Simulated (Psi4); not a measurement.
# CCSD(T)/def2-SVP (core potential, ints tolerance 1e-08, sweep point 4) run of SnO (SMILES [O]=[Sn])

What is the vertical electron affinity of SnO at CCSD(T)/def2-SVP (core potential, ints tolerance 1e-08, sweep point 4)? 

The calculation is run with Psi4 1.11.

4 further runs of the same task are left out: 4 set aside as unsound or not needed.

## Step 1: The system as given

SnO has 2 atoms, charge 0, and is taken as a singlet. As SMILES, `[O]=[Sn]`. Geometry: relaxed at PBE0-D4/def2-TZVP.

Bond lengths: O1–Sn2 1.818 Å.

## Step 2: A single-point energy at CCSD(T)/def2-SVP (core potential, ints tolerance 1e-08, sweep point 4)

File osn.dat:

```
memory 1600 MB

molecule mol {
  0 1
  O      0.000000     0.000000    -0.007080
  Sn     0.000000     0.000000     1.810660
  symmetry c1
}

set {
  reference rhf
  puream true
  scf_type direct
  num_frozen_docc 5
  ints_tolerance 1e-08
  maxiter 60
}

e_tot = energy('ccsd(t)/def2-SVP')
print_variables()
```

Command:

```bash
$ psi4 -i osn.dat -o osn.out -n 1
```

osn.out:

```text
[...]
    !!!  WARNING: ECP capability is in beta. Please check occupations closely.  !!!
[...]
  Running in c1 symmetry.
[...]
  Nuclear repulsion =   51.236804536358335
[...]
  Multiplicity = 1
[...]
  Nalpha       = 15
  Nbeta        = 15
[...]
    Number of basis functions: 40
[...]
   @DF-RHF iter   1:  -287.79757068103817   -1.95189e+00   1.91557e-02 ADIIS/DIIS
[...]
   @RHF iter  19:  -288.10356794079405   -7.95808e-13   3.13184e-09 DIIS
[...]
    Orbital Energies [Eh]
    ---------------------
    Doubly Occupied:
       1A    -20.491412     2A     -5.882466     3A     -4.073163
       4A     -4.073163     5A     -4.062642     6A     -1.356847
       7A     -1.342065     8A     -1.342065     9A     -1.331392
      10A     -1.331392    11A     -1.125707    12A     -0.551785
      13A     -0.398658    14A     -0.398658    15A     -0.379897
[...]
  @RHF Final Energy:  -288.10356794079405
   => Energetics <=
    Nuclear Repulsion Energy =             51.2368045363583349
    One-Electron Energy =                -582.3981262709883140
    Two-Electron Energy =                 243.0577537938358716
    Total Energy =                       -288.1035679407940506
[...]
 Multipole Moments:
 ------------------------------------------------------------------------------------
     Multipole            Electronic (a.u.)      Nuclear  (a.u.)        Total (a.u.)
 ------------------------------------------------------------------------------------
 L = 1.  Multiply by 2.5417464519 to convert [e a0] to [Debye]
 Dipole X            :         -0.0000000            0.0000000           -0.0000000
 Dipole Y            :         -0.0000000            0.0000000           -0.0000000
 Dipole Z            :         17.2937658          -15.3512859            1.9424799
 Magnitude           :                                                    1.9424799
[...]
      * MP2 total energy                      = -288.411613280644076
[...]
      * CCSD total energy                     = -288.404644396885544
[...]
      * CCSD(T) total energy                  = -288.422581068956163
[...]
```

It took 7.2 s on 1 thread of Intel Xeon at 2.70GHz, shared host; peak memory 0.2 GiB.

## Step 3: The doublet anion, same level

File input.in:

```
memory 1.6 GB

molecule m {
  -1 2
  O      0.000000     0.000000    -0.007080
  Sn     0.000000     0.000000     1.810660
  symmetry c1
}

set {
  basis def2-SVP
  reference uhf
  puream true
  scf_type direct
  num_frozen_docc 5
  ints_tolerance 1e-08
  maxiter 100
}

energy('ccsd(t)')
```

Command:

```bash
$ psi4 -n 1 input.in input.out
```

input.out:

```text
[...]
    !!!  WARNING: ECP capability is in beta. Please check occupations closely.  !!!
[...]
  Running in c1 symmetry.
[...]
  Nuclear repulsion =   51.236804536358335
[...]
  Multiplicity = 2
[...]
  Nalpha       = 16
  Nbeta        = 15
[...]
    Number of basis functions: 40
[...]
   @DF-UHF iter   1:  -287.77830644901775   -1.93262e+00   1.97786e-02 ADIIS/DIIS
[...]
   @UHF iter  32:  -288.09504943724608    5.88898e-11   9.86592e-09 DIIS
[...]
   @S^2 Observed:                7.637143629E-01
[...]
    Orbital Energies [Eh]
    ---------------------
    Alpha Occupied:
       1A    -20.245660     2A     -5.613817     3A     -3.805908
       4A     -3.802721     5A     -3.796102     6A     -1.096555
       7A     -1.071105     8A     -1.070873     9A     -1.067199
      10A     -1.061679    11A     -0.896743    12A     -0.328629
      13A     -0.228904    14A     -0.163682    15A     -0.155566
      16A     -0.005659
    Alpha Virtual:
      17A      0.234973    18A      0.334279    19A      0.476997
      20A      0.564927    21A      0.581916    22A      0.698085
      23A      0.706917    24A      0.709649    25A      0.793596
[...]
  @UHF Final Energy:  -288.09504943724608
   => Energetics <=
    Nuclear Repulsion Energy =             51.2368045363583349
    One-Electron Energy =                -590.0737165775535686
    Two-Electron Energy =                 250.7418626039491301
    Total Energy =                       -288.0950494372460753
  UHF NO Occupations:
  HONO-2 :   14  A 1.9981240
  HONO-1 :   15  A 1.9955775
[...]
 Multipole Moments:
 ------------------------------------------------------------------------------------
     Multipole            Electronic (a.u.)      Nuclear  (a.u.)        Total (a.u.)
 ------------------------------------------------------------------------------------
 L = 1.  Multiply by 2.5417464519 to convert [e a0] to [Debye]
 Dipole X            :          0.0000000            0.0000000            0.0000000
 Dipole Y            :          0.0000000            0.0000000            0.0000000
 Dipole Z            :         16.8726563          -15.3512859            1.5213704
 Magnitude           :                                                    1.5213704
[...]
      * MP2 total energy                      = -288.390388404177884
[...]
      * CCSD total energy                     = -288.391385570298667
[...]
      * CCSD(T) total energy                     = -288.405628599405873
[...]
```

It took 10 s on 1 thread of Intel Xeon at 2.70GHz, shared host; peak memory 0.2 GiB.

## Step 4: Results

Level: CCSD(T)/def2-SVP (core potential, ints tolerance 1e-08, sweep point 4), 5 core orbitals frozen.

| quantity | value |
| --- | --- |
| singlet SnO: total energy | -288.42258 Eh |
| singlet SnO: HOMO energy (Hartree–Fock orbitals) | -10.34 eV |
| singlet SnO: LUMO energy (Hartree–Fock orbitals) | 0.62 eV |
| singlet SnO: HOMO–LUMO gap (Hartree–Fock orbitals) | 10.95 eV |
| singlet SnO: correlation energy (5 core orbitals frozen) | -319.0 mEh |
| singlet SnO: (T) correction | -17.94 mEh |
| singlet SnO: T1 diagnostic | 0.034 |
| doublet anion: total energy | -288.40563 Eh |
| doublet anion: HOMO energy (Hartree–Fock orbitals) (highest over α and β) | -0.15 eV |
| doublet anion: LUMO energy (Hartree–Fock orbitals) (lowest over α and β) | 6.39 eV |
| doublet anion: correlation energy (5 core orbitals frozen) | -310.6 mEh |
| doublet anion: (T) correction | -14.24 mEh |
| doublet anion: ⟨S²⟩ of the reference determinant | 0.764 |
| doublet anion: T1 diagnostic | 0.042 |
| vertical electron affinity (to the doublet anion) | -0.461 eV |

What this shows: The anion lies 0.46 eV (44.5 kJ/mol) above the neutral: the electron isn't bound at this level, and such a value depends on the basis. Without diffuse functions anions come out too high. The T1 diagnostic (singlet SnO) of 0.034 is above the customary mark for such species, so a single reference may not serve. The triples (singlet SnO) make up 5.6 % of the correlation energy. The triples (doublet anion) make up 4.6 % of the correlation energy.
